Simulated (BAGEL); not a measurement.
**UHF/STO-3G (density fitting with cc-pvqz-jkfit) run of CHClGeNO (SMILES O=C=[N][GeH][Cl])**

What is the vertical ionisation energy of CHClGeNO at UHF/STO-3G (density fitting with cc-pvqz-jkfit)? 

The results are computed with BAGEL 1.2.2.

7 further runs of the same task are left out: 5 that didn't finish, 2 set aside as unsound or not needed.

### Step 1. The system as given

CHClGeNO: 6 atoms, total charge 0, spin state doublet. SMILES: `O=C=[N][GeH][Cl]`. The coordinates come from a PBE0-D4/def2-TZVP relaxation. This is one conformer, not always the lowest.

Bond lengths: O1–C2 1.162 Å, C2–N3 1.206 Å, N3–Ge4 1.830 Å, Ge4–Cl5 2.157 Å, Ge4–H6 1.549 Å. Angles: O1–C2–N3 176.3°, C2–N3–Ge4 138.6°, N3–Ge4–Cl5 107.6°, N3–Ge4–H6 105.4°, Cl5–Ge4–H6 108.2°.

### Step 2. The energy at UHF/STO-3G (density fitting with cc-pvqz-jkfit)

calc.json reads:

```json
{ "bagel": [

{
  "title": "molecule",
  "basis": "sto-3g",
  "df_basis": "cc-pvqz-jkfit",
  "angstrom": true,
  "geometry": [
    { "atom": "O", "xyz": [       0.024100,      -1.617100,      -2.245100 ] },
    { "atom": "C", "xyz": [      -0.242900,      -1.020000,      -1.284700 ] },
    { "atom": "N", "xyz": [      -0.575200,      -0.454300,      -0.273000 ] },
    { "atom": "Ge", "xyz": [      -0.153300,       1.067300,       0.651100 ] },
    { "atom": "Cl", "xyz": [       1.946900,       0.976200,       1.132800 ] },
    { "atom": "H", "xyz": [      -0.957700,       0.983900,       1.972700 ] }
  ]
},

{ "title": "uhf", "charge": 0, "nopen": 1 },

{ "title": "print", "file": "orbitals.molden", "orbitals": true }

]}
```

Run with:

```
$ BAGEL_NUM_THREADS=1 BAGEL calc.json > calc.out
```

The log of the run:

```text
* using 1 threads per process

  ===============================================================
  ===============================================================

  *** Geometry ***

  { "atom" : "O", "xyz" : [      0.045542,     -3.055876,     -4.242624 ] },
  { "atom" : "C", "xyz" : [     -0.459014,     -1.927521,     -2.427731 ] },
  { "atom" : "N", "xyz" : [     -1.086970,     -0.858503,     -0.515895 ] },
  { "atom" : "Ge", "xyz" : [     -0.289695,      2.016905,      1.230401 ] },
  { "atom" : "Cl", "xyz" : [      3.679108,      1.844751,      2.140682 ] },
  { "atom" : "H", "xyz" : [     -1.809791,      1.859302,      3.727863 ] },

  Number of auxiliary basis functions:      735

  Since a DF basis is specified, we compute 2- and 3-index integrals:
    o Being stored without compression. Storage requirement is 0.011 GB

  Number of basis functions:       43
  Number of electrons      :       71

    * METHOD: MOLECULE                             0.68

  *** Open-shell HF ***

  === Nuclear Repulsion ===
   387.0203447489

      * DIIS with orbital gradients will be used.

  === UHF iteration (sto-3g) ===
      0      -2671.79677126          0.02858212           0.24
      1      -2671.88608022          0.01626643           0.22
      2      -2671.90467393          0.00966294           0.26
      3      -2671.91508370          0.00144239           0.22
      4      -2671.91552543          0.00050215           0.22
      5      -2671.91576459          0.00013248           0.20
      6      -2671.91581794          0.00005212           0.19
      7      -2671.91583942          0.00002598           0.19
      8      -2671.91584965          0.00001714           0.19
      9      -2671.91585692          0.00001069           0.19
     10      -2671.91586055          0.00000731           0.19
     11      -2671.91586250          0.00000483           0.20
     12      -2671.91586360          0.00000266           0.21
     13      -2671.91586410          0.00000144           0.21
     14      -2671.91586428          0.00000080           0.21
     15      -2671.91586433          0.00000055           0.20
     16      -2671.91586436          0.00000035           0.19
     17      -2671.91586437          0.00000026           0.19
     18      -2671.91586437          0.00000018           0.19
     19      -2671.91586438          0.00000013           0.19
     20      -2671.91586438          0.00000010           0.19
     21      -2671.91586438          0.00000005           0.19
     22      -2671.91586438          0.00000004           0.19
     23      -2671.91586438          0.00000002           0.19
     24      -2671.91586438          0.00000001           0.19
     25      -2671.91586438          0.00000001           0.19
    * SCF iteration converged.

    * S^2 (UHF) is 0.7597

    * Permanent dipole moment:
           (    0.964170,    -0.853662,    -0.103194) a.u.

    * METHOD: UHF                                  5.47

    * METHOD: PRINT                                0.00

  ===============================================================
```

It took 6.6 s on 1 thread of Intel Xeon Platinum 8259CL at 2.50GHz (Skylake/Cascade Lake), shared host; peak memory 0.11 GiB.

### Step 3. The singlet cation, same level

calc.json: that of step 2 with these lines changed.

```diff
@@ -6,3 +6,3 @@
   "df_basis": "cc-pvqz-jkfit",
-  "angstrom": true,
+  "angstrom": "true",
   "geometry": [
@@ -17,5 +17,5 @@
 
-{ "title": "uhf", "charge": 0, "nopen": 1 },
+{ "title": "hf", "charge": 1 },
 
-{ "title": "print", "file": "orbitals.molden", "orbitals": true }
+{ "title": "print", "file": "orbitals.molden", "orbitals": "true" }
```

Run with:

```
$ BAGEL_NUM_THREADS=1 BAGEL calc.json > calc.out
```

The log of the run:

```text
* using 1 threads per process

  ===============================================================
  ===============================================================

  *** Geometry ***

  { "atom" : "O", "xyz" : [      0.045542,     -3.055876,     -4.242624 ] },
  { "atom" : "C", "xyz" : [     -0.459014,     -1.927521,     -2.427731 ] },
  { "atom" : "N", "xyz" : [     -1.086970,     -0.858503,     -0.515895 ] },
  { "atom" : "Ge", "xyz" : [     -0.289695,      2.016905,      1.230401 ] },
  { "atom" : "Cl", "xyz" : [      3.679108,      1.844751,      2.140682 ] },
  { "atom" : "H", "xyz" : [     -1.809791,      1.859302,      3.727863 ] },

  Number of auxiliary basis functions:      735

  Since a DF basis is specified, we compute 2- and 3-index integrals:
    o Being stored without compression. Storage requirement is 0.011 GB

  Number of basis functions:       43
  Number of electrons      :       71

    * METHOD: MOLECULE                             0.69

  *** RHF ***

  === Nuclear Repulsion ===
   387.0203447489

      * DIIS with orbital gradients will be used.

  === RHF iteration (sto-3g) ===
      0      -2671.48673368          0.01635324           0.11
      1      -2671.59275997          0.01300681           0.10
      2      -2671.65744573          0.00215944           0.10
      3      -2671.65989576          0.00076006           0.09
      4      -2671.66039786          0.00022407           0.10
      5      -2671.66048855          0.00009556           0.09
      6      -2671.66050943          0.00004581           0.09
      7      -2671.66051506          0.00001828           0.09
      8      -2671.66051579          0.00000861           0.10
      9      -2671.66051591          0.00000506           0.09
     10      -2671.66051595          0.00000216           0.09
     11      -2671.66051596          0.00000119           0.12
     12      -2671.66051596          0.00000062           0.14
     13      -2671.66051596          0.00000028           0.09
     14      -2671.66051596          0.00000013           0.09
     15      -2671.66051596          0.00000006           0.09
     16      -2671.66051596          0.00000003           0.09
     17      -2671.66051596          0.00000002           0.10
     18      -2671.66051596          0.00000001           0.10
    * SCF iteration converged.

    * Permanent dipole moment:
           (    1.314343,    -1.142764,     0.077761) a.u.

    * METHOD: HF                                   2.12

    * METHOD: PRINT                                0.01

  ===============================================================
```

Run time: 3.3 s. Hardware: 1 thread of Intel Xeon Platinum 8259CL at 2.50GHz (Skylake/Cascade Lake), shared host; peak memory 0.11 GiB.

### Step 4. Results

At UHF/STO-3G (density fitting with cc-pvqz-jkfit):

| quantity | value |
| --- | --- |
| doublet CHClGeNO: total energy | -2671.91586 Eh |
| doublet CHClGeNO: dipole moment | 3.28 D |
| doublet CHClGeNO: ⟨S²⟩ | 0.760 |
| singlet cation: total energy | -2671.66052 Eh |
| singlet cation: HOMO energy | -15.46 eV |
| singlet cation: LUMO energy | -6.23 eV |
| singlet cation: HOMO–LUMO gap | 9.24 eV |
| vertical ionisation energy (to the singlet cation) | 6.948 eV |

In words: Removing an electron at fixed nuclei costs 6.95 eV (160 kcal/mol). Only the singlet of the ionised species was computed; a triplet could lie lower. In a minimal basis such a difference can be off by several eV, whatever the method.
